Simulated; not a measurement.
# GeH2O2 (SMILES [OH][Ge][OH]): HF/3-21G

What is the electronic atomisation energy of GeH2O2 at HF/3-21G? 

Program for the calculation: unnamed code.

51 further runs of the same task are left out: 51 set aside as unsound or not needed.

## Step 1: The system as given

GeH2O2 has 5 atoms, charge 0, and is taken as a singlet. SMILES: `[OH][Ge][OH]`. The shape is that of a PBE0-D4/def2-TZVP optimisation. This is one conformer, not always the lowest.

Bond lengths: O1–Ge2 1.790 Å, Ge2–O3 1.790 Å, O1–H4 0.961 Å, O3–H5 0.961 Å. Angles: O1–Ge2–O3 102.4°, Ge2–O1–H4 118.8°, Ge2–O3–H5 118.8°.

## Step 2: A single-point energy at HF/3-21G

Contents of in.yaml:

```yaml
crystal:
  periodic: [false, false, false]
  atoms:
    - {symbol: O, position_ang: [-1.341000, -0.099500, -0.377400]}
    - {symbol: Ge, position_ang: [-0.316400, -0.895800, 0.855300]}
    - {symbol: O, position_ang: [1.281900, -0.142300, 0.570200]}
    - {symbol: H, position_ang: [-0.940900, 0.550800, -0.961500]}
    - {symbol: H, position_ang: [1.366400, 0.513200, -0.127900]}
basis:
  gaussian: {orbitals: 3-21G-spherical.json}
hamiltonian: {xc: hf}
accuracy: high
output: {orbitals: {seedname: orbitals}}
```

The basis set 3-21G is read from a file made from the Basis Set Exchange's data (not shown).

Started as:

```bash
$ dft run in.yaml --threads 1 --pin off --max-ram 3480MiB --events-out events.jsonl --progress --plain --runs-dir runs
```

What it wrote:

```text
Warning: RAYON_NUM_THREADS=1 ignored (pool sized by the plan → 1); use --threads N
Functional definition: HF
  name "HF"
  exchange = exact_x
  correlation = 0
757 factors; integrals over basis functions are off by at most 4.7e-9 eV
mean field evaluation 1: about -60282.0035 eV, gradient 4.4e1 eV
mean field evaluation 2: about -60282.1770 eV, gradient 4.5e1 eV
mean field evaluation 4: about -60285.6631 eV, gradient 1.6e0 eV
mean field evaluation 8: about -60285.6971 eV, gradient 1.5e-1 eV
mean field evaluation 16: about -60285.6973 eV, gradient 2.8e-8 eV
mean field -60285.69728763 eV, -2215.4585122072 hartree, gradient 2.8e-8 eV, S^2 0.000000; 0 other end points of the search recorded, 0 dependent functions left out
reference -60285.69728763 eV, -2215.4585122072 hartree; 25, 25 occupied and 19, 19 virtual orbitals, 757 factors
Total energy: -60285.69728763 eV, -2215.4585122072 hartree
```

Wall time 0.26 s (1 thread of Intel Xeon 6975P-C (Granite Rapids), shared host).

## Step 3: The Ge atom at the same level

Contents of input.yaml:

```yaml
crystal:
  periodic: [false, false, false]
  atoms:
    - symbol: Ge
      position_ang: [0.000000, 0.000000, 0.000000]
basis:
  gaussian:
    orbitals: 3-21G-spherical.json
magnetization:
  spin_polarized: true
  initial_magnetization: 2
hamiltonian:
  xc: hf
accuracy: high
```

The basis set 3-21G is read from a file made from the Basis Set Exchange's data (not shown).

Started as:

```bash
$ dft run input.yaml --threads 1 --pin off --max-ram 3480MiB --events-out events.jsonl --progress --plain --runs-dir runs
```

What it wrote:

```text
Warning: RAYON_NUM_THREADS=1 ignored (pool sized by the plan → 1); use --threads N
[... 4 set-up lines as earlier in the session ...]
183 factors; integrals over basis functions are off by at most 3.5e-9 eV
mean field evaluation 1: about -56199.3435 eV, gradient 2.6e0 eV
mean field evaluation 2: about -56199.3527 eV, gradient 2.6e0 eV
mean field evaluation 4: about -56199.4497 eV, gradient 1.0e-1 eV
mean field evaluation 8: about -56199.4492 eV, gradient 3.8e-4 eV
mean field evaluation 16: about -56199.4492 eV, gradient 3.1e-2 eV
mean field evaluation 32: about -56199.4492 eV, gradient 9.8e-5 eV
mean field -56199.44924806 eV, -2065.2916665113 hartree, gradient 8.5e-8 eV, S^2 2.000285; 1 other end points of the search recorded, 0 dependent functions left out
reference -56199.44924806 eV, -2065.2916665113 hartree; 17, 15 occupied and 5, 7 virtual orbitals, 183 factors
Total energy: -56199.44924806 eV, -2065.2916665113 hartree
```

Run time: 0.1 s. Hardware: 1 thread of Intel Xeon 6975P-C (Granite Rapids), shared host.

## Step 4: The H atom

Contents of molecule.yaml:

```yaml
crystal:
  periodic: [false, false, false]
  atoms:
    - {symbol: H, position_ang: [0.000000, 0.000000, 0.000000]}
basis:
  gaussian: {orbitals: 3-21G.json}
hamiltonian: {xc: hf}
accuracy: high
magnetization: {spin_polarized: true, initial_magnetization: 1}
```

The basis set 3-21G is read from a file made from the Basis Set Exchange's data (not shown).

Run the same way, it converges to -0.49620 Eh (log not shown).

## Step 5: The O atom

Contents of input.yaml:

```yaml
crystal:
  periodic: [false, false, false]
  atoms:
    - {symbol: O, position_ang: [0.000000, 0.000000, 0.000000]}
basis:
  gaussian:
    orbitals: 3-21G.json
magnetization:
  spin_polarized: true
  initial_magnetization: 2
accuracy: high
hamiltonian:
  xc: hf
```

The basis set 3-21G is read from a file made from the Basis Set Exchange's data (not shown).

Run the same way, it converges to -74.39366 Eh (log not shown).

## Step 6: What came out

At HF/3-21G:

| quantity | value |
| --- | --- |
| molecule: total energy | -2215.45851 Eh |
| molecule: HOMO energy | -9.96 eV |
| molecule: LUMO energy | 1.77 eV |
| molecule: HOMO–LUMO gap | 11.73 eV |
| Ge atom: total energy | -2065.29167 Eh |
| Ge atom: ⟨S²⟩ | 2.000 |
| H atom: total energy | -0.49620 Eh |
| H atom: ⟨S²⟩ | 0.750 |
| O atom: total energy | -74.39366 Eh |
| O atom: ⟨S²⟩ | 2.001 |
| electronic atomisation energy | 10.534 eV |

What this shows: Taking the molecule apart into free atoms costs 10.53 eV (243 kcal/mol), before zero-point energy and without spin-orbit coupling. Hartree–Fock lacks the correlation of the bonding pairs, which as a rule makes this value much too low; in minimal bases other errors can mask that. The basis has no polarisation functions, which makes bonds too weak.
